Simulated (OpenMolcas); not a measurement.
# C, step by step

We compute a series of 9 runs (ROHF/def2-SVP, CASSCF(4,4)/def2-SVP, CASPT2(4,4)/def2-SVP, CASPT2[IPEA 0](4,4)/def2-SVP, SC-NEVPT2(4,4)/def2-SVP, PC-NEVPT2(4,4)/def2-SVP, MC-PDFT[tPBE](4,4)/def2-SVP, MC-PDFT[ftPBE](4,4)/def2-SVP, and more) of C. 

Program for the calculation: OpenMolcas 26.06.

## Step 1: A single-point energy at ROHF/def2-SVP (run 1)

step1.inp reads:

```
* C Hartree-Fock
&GATEWAY
BASLIB=$CurrDir
COORD
1
angstrom
C        0.000000       0.000000       0.000000
BASIS=def2-SVP
GROUP=NoSym
&SEWARD
&SCF
UHF
SPIN=3
PRORBITALS=1
&RASSCF
FILEORB=$Project.UnaOrb
SPIN=3
NACTEL=2 0 0
INACTIVE=2
RAS2=2
OUTORBITALS=Canonical
ORBLISTING=NoCore
```

The basis set def2-SVP is read from a file made from the Basis Set Exchange's data (not shown).

Launch:

```bash
$ export MOLCAS_MEM=1860
$ pymolcas step1.inp > step1.log
```

What it wrote:

```text
--- Start Module: gateway ---
[...]
--- Stop Module: gateway /rc=_RC_ALL_IS_WELL_ ---
[...]
      Basis functions           14
[...]
--- Start Module: scf ---
[...]
       Convergence after  19 Iterations
[...]
::    Total SCF energy                                -37.6452298613
[...]
      Total spin, S                                     1.0021931278
[...]
--- Stop Module: scf /rc=_RC_ALL_IS_WELL_ ---
[...]
--- Start Module: rasscf ---
[...]
      Number of active orbitals                  2
[...]
      Spin quantum number                      1.0
[...]
      Active orbitals                            2
[...]
      Number of CSFs                             1
[...]
      Number of root(s) required                 1
[...]
      Convergence after  7 iterations
[...]
      printout of CI-coefficients larger than  0.05 for root  1
      energy=     -37.641164
      conf/sym  11     Coeff  Weight
             1  uu   1.00000 1.00000
      Natural orbitals and occupation numbers for root  1
      sym 1:   1.000000   1.000000
      ************************************************************************************************************************
      *                                                    Final results                                                     *
[...]
::    RASSCF root number  1 Total energy:    -37.64116365
[...]
      Total electronic charge=    6.000000
      Total            charge=   -0.000000
[...]
      Dipole Moment (debye):
      Origin of the operator (angstrom)=    0.0000    0.0000    0.0000
                   X= -2.6388E-14               Y= -1.7548E-14               Z=  4.8226E-14           Total=  5.7707E-14
      Quadrupole Moment (debye*angstrom):
[...]
--- Stop Module: rasscf /rc=_RC_ALL_IS_WELL_ ---
[...]
```

Run time: 3.6 s. Hardware: 1 thread of Intel Xeon Platinum 8259CL at 2.50GHz (Skylake/Cascade Lake), shared host; peak memory 0.37 GiB.

## Step 2: The C atom: the energy at CASSCF(4,4)/def2-SVP (run 2)

step2.input reads:

```
&GATEWAY
 BasLib = $CurrDir
 Coord
 1
 angstrom
 C        0.000000       0.000000       0.000000
 Basis = def2-SVP
 Group = NoSym

&SEWARD

&RASSCF
 FileOrb = $CurrDir/step1.RasOrb
 Spin = 3
 Nactel = 4 0 0
 Inactive = 1
 Ras2 = 4
 OrbListing = NoCore
```

The basis set def2-SVP is read from a file made from the Basis Set Exchange's data (not shown).

Launch:

```bash
$ export MOLCAS_MEM=1860
$ pymolcas step2.input > step2.log
```

What it wrote:

```text
--- Start Module: gateway ---
[...]
--- Stop Module: gateway /rc=_RC_ALL_IS_WELL_ ---
--- Start Module: seward ---
[...]
      Basis functions           14
--- Stop Module: seward /rc=_RC_ALL_IS_WELL_ ---
--- Start Module: rasscf ---
[...]
      Number of active orbitals                  4
[...]
      Spin quantum number                      1.0
[...]
      Active orbitals                            4
[...]
      Number of CSFs                            15
[...]
      Number of root(s) required                 1
[...]
      Convergence after  8 iterations
[...]
      printout of CI-coefficients larger than  0.05 for root  1
      energy=     -37.660035
      conf/sym  1111     Coeff  Weight
             1  2uu0  -0.98803 0.97621
            15  0uu2   0.15424 0.02379
      Natural orbitals and occupation numbers for root  1
      sym 1:   1.952420   1.000000   1.000000   0.047580
      ************************************************************************************************************************
      *                                                    Final results                                                     *
[...]
::    RASSCF root number  1 Total energy:    -37.66003454
[...]
      Total electronic charge=    6.000000
      Total            charge=   -0.000000
[...]
      Dipole Moment (debye):
      Origin of the operator (angstrom)=    0.0000    0.0000    0.0000
                   X= -3.0289E-15               Y=  2.1001E-15               Z= -1.5038E-14           Total=  1.5483E-14
      Quadrupole Moment (debye*angstrom):
[...]
--- Stop Module: rasscf /rc=_RC_ALL_IS_WELL_ ---
[...]
```

Wall time 2.3 s (1 thread of Intel Xeon Platinum 8259CL at 2.50GHz (Skylake/Cascade Lake), shared host); peak memory 0.37 GiB.

Runs 3 to 6 aren't shown in full; the table further down has their settings and results.

## Step 3: The C atom: the energy at MC-PDFT[tPBE](4,4)/def2-SVP (run 7)

step7.input reads:

```
>>> EXPORT MOLCAS_PRINT=2

&GATEWAY
  BasLib=$CurrDir
  Coord
  1
  angstrom
  C        0.000000       0.000000       0.000000
  Basis=def2-SVP
  Group=NoSym

&SEWARD

&RASSCF
  FileOrb=$CurrDir/step2.RasOrb
  Spin=3
  Nactel=4 0 0
  Inactive=1
  Ras2=4
  OrbListing=NoCore

&MCPDFT
  KSDFT=T:PBE
```

The basis set def2-SVP is read from a file made from the Basis Set Exchange's data (not shown).

Launch:

```bash
$ export MOLCAS_MEM=1860
$ pymolcas step7.input > step7.log
```

What it wrote:

```text
--- Start Module: gateway ---
[...]
--- Stop Module: gateway /rc=_RC_ALL_IS_WELL_ ---
[...]
      Basis functions           14
[...]
--- Start Module: rasscf ---
[...]
      Number of active orbitals                  4
[...]
      Spin quantum number                      1.0
[...]
      Active orbitals                            4
[...]
      Number of CSFs                            15
[...]
      Number of root(s) required                 1
[...]
      Convergence after  4 iterations
[...]
      printout of CI-coefficients larger than  0.05 for root  1
      energy=     -37.660035
      conf/sym  1111     Coeff  Weight
             1  2uu0  -0.98803 0.97621
            15  0uu2   0.15424 0.02379
      Natural orbitals and occupation numbers for root  1
      sym 1:   1.952419   1.000000   1.000000   0.047581
      ************************************************************************************************************************
      *                                                    Final results                                                     *
[...]
::    RASSCF root number  1 Total energy:    -37.66003454
[...]
      Total electronic charge=    6.000000
      Total            charge=   -0.000000
[...]
      Dipole Moment (debye):
      Origin of the operator (angstrom)=    0.0000    0.0000    0.0000
                   X= -3.0289E-15               Y=  2.1001E-15               Z= -1.5038E-14           Total=  1.5483E-14
      Quadrupole Moment (debye*angstrom):
[...]
--- Stop Module: rasscf /rc=_RC_ALL_IS_WELL_ ---
--- Start Module: mcpdft ---
[...]
 ###    WARNING: Deprecation warning: KSDF should be replaced                ###
 ###    with FUNC keyword                                                    ###
 ###############################################################################
[...]
::    MCPDFT root number  1 Total energy:    -37.75125037
--- Stop Module: mcpdft /rc=_RC_ALL_IS_WELL_ ---
[...]
```

It took 2.5 s on 1 thread of Intel Xeon Platinum 8259CL at 2.50GHz (Skylake/Cascade Lake), shared host; peak memory 0.37 GiB.

Run 8 isn't shown in full; the table further down has it.

## Step 4: The C atom: a single-point energy at MRCI(4,4)/def2-SVP (run 9)

step9.inp reads:

```
&GATEWAY
 BasLib
 $CurrDir
 Coord
 1
 angstrom
 C        0.000000       0.000000       0.000000
 Basis
 def2-SVP
 Group
 NoSym

&SEWARD

&RASSCF
 FileOrb
 $CurrDir/step2.RasOrb
 Spin
 3
 Nactel
 4 0 0
 Inactive
 1
 Ras2
 4
 OrbListing
 NoCore

&MOTRA
 LumOrb
 Frozen
 1

&GUGA
 Electrons
 4
 Spin
 3
 Inactive
 0
 Active
 4
 CIAll
 1

&MRCI
 SDCI
```

The basis set def2-SVP is read from a file made from the Basis Set Exchange's data (not shown).

Run the same way, it converges to -37.71537 Eh (log not shown).

## Step 5: The series

```csv
run,level,active rule,inactive,energy (Eh),dipole moment (D) of the reference,wall time
1,ROHF/def2-SVP,–,–,-37.641164,0.00,3.6 s
2,"CASSCF(4,4)/def2-SVP",full valence,1,-37.660035,0.00,2.3 s
3,"CASPT2(4,4)/def2-SVP",full valence,1,-37.704552,0.00,2.7 s
4,"CASPT2[IPEA 0](4,4)/def2-SVP",full valence,1,-37.708875,0.00,2.4 s
5,"SC-NEVPT2(4,4)/def2-SVP",full valence,1,-37.703074,0.00,2.4 s
6,"PC-NEVPT2(4,4)/def2-SVP",full valence,1,-37.703142,0.00,2.3 s
7,"MC-PDFT[tPBE](4,4)/def2-SVP",full valence,1,-37.751250,0.00,2.5 s
8,"MC-PDFT[ftPBE](4,4)/def2-SVP",full valence,1,-37.762509,0.00,2.6 s
9,"MRCI(4,4)/def2-SVP",full valence,1,-37.715373,0.00,2.4 s
```

## Step 6: Outcome

| quantity | value |
| --- | --- |
| C atom, run 9: total energy | -37.71537 Eh |
| C atom, run 9: dipole moment (CASSCF density) | 0.00 D |

In words: Below the ROHF energy at the same shape and in the same basis (def2-SVP): CASSCF(4,4) -18.9 mEh; CASPT2(4,4) -63.4 mEh; CASPT2[IPEA 0](4,4) -67.7 mEh; SC-NEVPT2(4,4) -61.9 mEh; PC-NEVPT2(4,4) -62.0 mEh; MRCI(4,4) -74.2 mEh. Active-space methods hold only the correlation inside their space unless a perturbation or CI step follows. All runs together took 23 s, the longest 3.6 s.
